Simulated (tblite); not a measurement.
**GFN2-xTB run of CH5NOSi (SMILES CO[Si]N)**

What is the vertical singlet–triplet gap of CH5NOSi at GFN2-xTB? Input form: a Python script.

The calculation is run with tblite 0.8.0.

29 further runs of the same task are left out: 29 set aside as unsound or not needed.

## 1. The structure to begin with

CH5NOSi has 9 atoms, charge 0, and is taken as a singlet. SMILES: `CO[Si]N`. The shape is that of a GFN2-xTB optimisation. This is one conformer, not always the lowest.

Bond lengths: C1–O2 1.380 Å, O2–Si3 1.654 Å, Si3–N4 1.705 Å, C1–H5 1.094 Å, C1–H6 1.095 Å, C1–H7 1.095 Å, N4–H8 1.004 Å, N4–H9 1.011 Å. Some angles: C1–O2–Si3 128.1°, O2–Si3–N4 95.2°, O2–C1–H5 109.3°, O2–C1–H6 112.0°, O2–C1–H7 109.7°, Si3–N4–H8 123.4°, Si3–N4–H9 123.5°, H5–C1–H6 108.7°, H5–C1–H7 108.6°, H6–C1–H7 108.5°.

## 2. Energy and forces at GFN2-xTB

run.py reads:

```python
import json
import numpy as np
from tblite.interface import Calculator

symbols = ["C", "O", "Si", "N", "H", "H", "H", "H", "H"]
numbers = np.array([6, 8, 14, 7, 1, 1, 1, 1, 1])
positions = np.array([
    [-0.060880, 0.513410, -1.605080],
    [0.081770, 0.226010, -0.262550],
    [-0.625680, -0.996060, 0.599660],
    [0.134850, -0.605970, 2.075480],
    [-0.322290, 1.569120, -1.723110],
    [-0.841100, -0.095250, -2.073850],
    [0.884420, 0.327800, -2.125190],
    [-0.034580, -1.101050, 2.932230],
    [0.783490, 0.161990, 2.182410],
]) / 0.5291772  # angstrom to bohr

xtb = Calculator("GFN2-xTB", numbers, positions, charge=0, uhf=0)
xtb.set("verbosity", 0)
xtb.set("accuracy", 0.1)
xtb.add("spin-polarization", 1.0)
sp = xtb.singlepoint()

print(f"total energy: {sp.get('energy') * 2625.4996:.8f} kJ/mol")
eps = np.atleast_2d(sp.get("orbital-energies")) * 27.211386
occ = np.atleast_2d(sp.get("orbital-occupations"))
filled = occ.sum(axis=0) if eps.shape[0] == 1 else occ[0]
homo = np.nonzero(filled > 0.5)[0].max()
print("  MO   occupation   energy/eV")
for i in range(max(0, homo - 4), min(eps.shape[1], homo + 5)):
    print(f"{i + 1:4d} {filled[i]:10.4f} {eps[0, i]:12.4f}")
mu = sp.get("dipole") * 2.541746
print(f"|mu|: {np.linalg.norm(mu):.4f} D, components " + " ".join(f"{c:.4f}" for c in mu))
q = sp.get("charges")
g = sp.get("gradient")
print("atom     charge      dE/dx        dE/dy        dE/dz   (Eh/bohr)")
for i, s in enumerate(symbols):
    print(f"{s:<2}{i + 1:<3} {q[i]:9.4f} {g[i, 0]:12.7f} {g[i, 1]:12.7f} {g[i, 2]:12.7f}")
print(f"gradient norm {np.linalg.norm(g):.6f} Eh/bohr")
out = {k: np.asarray(sp.get(k)).tolist() for k in ("energy", "gradient", "charges", "dipole", "orbital-energies", "orbital-occupations")}
out.update(symbols=symbols, positions=(positions * 0.529177210903).tolist())
json.dump(out, open("results.json", "w"))
```

Launch:

```bash
$ python run.py
```

What it wrote:

```text
total energy: -35223.09825565 kJ/mol
  MO   occupation   energy/eV
   8     1.0000     -13.0486
   9     1.0000     -11.6392
  10     1.0000     -11.3007
  11     1.0000     -10.0480
  12     1.0000      -9.0555
  13     0.0000      -5.4880
  14     0.0000      -3.7185
  15     0.0000      -2.4825
  16     0.0000       0.8993
|mu|: 0.4746 D, components 0.3008 0.3637 0.0496
atom     charge      dE/dx        dE/dy        dE/dz   (Eh/bohr)
C 1      0.0551    0.0000097   -0.0000585   -0.0000472
O 2     -0.3886    0.0001046    0.0003085   -0.0000597
Si3      0.4021    0.0000224   -0.0001895    0.0003461
N 4     -0.4028    0.0000105    0.0001051   -0.0006391
H 5      0.0260    0.0000120   -0.0001126    0.0000039
H 6      0.0072    0.0000253    0.0000296    0.0000403
H 7      0.0227   -0.0000981    0.0000309    0.0000977
H 8      0.1218   -0.0000799    0.0000491    0.0000851
H 9      0.1565   -0.0000065   -0.0001627    0.0001727
gradient norm 0.000894 Eh/bohr
```

It took 0.27 s on 1 thread of Intel Xeon at 2.70GHz, shared host.

## 3. The triplet

run.py reads:

```python
# GFN2-xTB energy and gradient
import json
import numpy as np
from tblite.interface import Calculator
from tblite.interface import symbols_to_numbers

geometry = """
C     -0.060880     0.513410    -1.605080
O      0.081770     0.226010    -0.262550
Si    -0.625680    -0.996060     0.599660
N      0.134850    -0.605970     2.075480
H     -0.322290     1.569120    -1.723110
H     -0.841100    -0.095250    -2.073850
H      0.884420     0.327800    -2.125190
H     -0.034580    -1.101050     2.932230
H      0.783490     0.161990     2.182410
"""
lines = [l.split() for l in geometry.strip().splitlines()]
symbols = [l[0] for l in lines]
numbers = np.array(symbols_to_numbers(symbols))
positions = np.array([l[1:4] for l in lines], float) / 0.529177210903

tb = Calculator("GFN2-xTB", numbers, positions, charge=0, uhf=2)
tb.set("verbosity", 0)
tb.set("accuracy", 0.1)
tb.add("spin-polarization", 1.0)
res = tb.singlepoint()

print(f"Energy: {res.get('energy') * 2625.4996:.8f} kJ/mol")
eps = np.atleast_2d(res.get("orbital-energies")) * 27.211386
occ = np.atleast_2d(res.get("orbital-occupations"))
filled = occ.sum(axis=0) if eps.shape[0] == 1 else occ[0]
homo = np.nonzero(filled > 0.5)[0].max()
print(f"HOMO {eps[0, homo]:.4f} eV")
if homo + 1 < eps.shape[1]:
    print(f"LUMO {eps[0, homo + 1]:.4f} eV, gap {eps[0, homo + 1] - eps[0, homo]:.4f} eV")
mu = res.get("dipole") * 2.541746
print(f"|mu|: {np.linalg.norm(mu):.4f} D, components " + " ".join(f"{c:.4f}" for c in mu))
q = res.get("charges")
g = res.get("gradient")
print("atom     charge      dE/dx        dE/dy        dE/dz   (Eh/bohr)")
for i, s in enumerate(symbols):
    print(f"{s:<2}{i + 1:<3} {q[i]:9.4f} {g[i, 0]:12.7f} {g[i, 1]:12.7f} {g[i, 2]:12.7f}")
print(f"gradient norm {np.linalg.norm(g):.6f} Eh/bohr")
out = {k: np.asarray(res.get(k)).tolist() for k in ("energy", "gradient", "charges", "dipole", "orbital-energies", "orbital-occupations")}
out.update(symbols=symbols, positions=(positions * 0.529177210903).tolist())
json.dump(out, open("results.json", "w"))
```

Launch:

```bash
$ python run.py
```

What it wrote:

```text
Energy: -34945.77628532 kJ/mol
HOMO -6.3173 eV
LUMO -4.2422 eV, gap 2.0751 eV
|mu|: 0.0990 D, components -0.0588 -0.0264 -0.0751
atom     charge      dE/dx        dE/dy        dE/dz   (Eh/bohr)
C 1      0.0564    0.0007103    0.0001985    0.0035940
O 2     -0.3677    0.0027088   -0.0003703    0.0074347
Si3      0.3090   -0.0011940   -0.0035135    0.0058336
N 4     -0.3649   -0.0078574    0.0002732   -0.0250285
H 5      0.0333    0.0002100    0.0000580   -0.0003691
H 6      0.0130   -0.0010417   -0.0015678    0.0003988
H 7      0.0295   -0.0000038    0.0003330    0.0001643
H 8      0.1292    0.0007009   -0.0001650    0.0024038
H 9      0.1622    0.0057671    0.0047538    0.0055684
gradient norm 0.030157 Eh/bohr
```

Run time: 0.15 s. Hardware: 1 thread of Intel Xeon at 2.70GHz, shared host.

## 4. Outcome

Level: GFN2-xTB.

| quantity | value |
| --- | --- |
| singlet: total energy | -13.41577 Eh |
| singlet: dipole moment | 0.47 D |
| singlet: HOMO energy | -9.06 eV |
| singlet: LUMO energy | -5.49 eV |
| singlet: HOMO–LUMO gap | 3.57 eV |
| singlet: largest force on an atom | 0.033 eV/Å |
| triplet: total energy | -13.31014 Eh |
| triplet: dipole moment | 0.10 D |
| triplet: HOMO energy (as the program lists it) | -6.32 eV |
| triplet: LUMO energy (as the program lists it) | -4.24 eV |
| triplet: largest force on an atom | 1.349 eV/Å |
| vertical energy of the triplet above the singlet | 2.874 eV |

What this shows: At this shape the triplet lies 2.87 eV (66 kcal/mol) above the singlet. Mulliken charges (singlet) run from -0.40 on N4 to +0.40 on Si3. Mulliken charges (triplet) run from -0.37 on O2 to +0.31 on Si3.
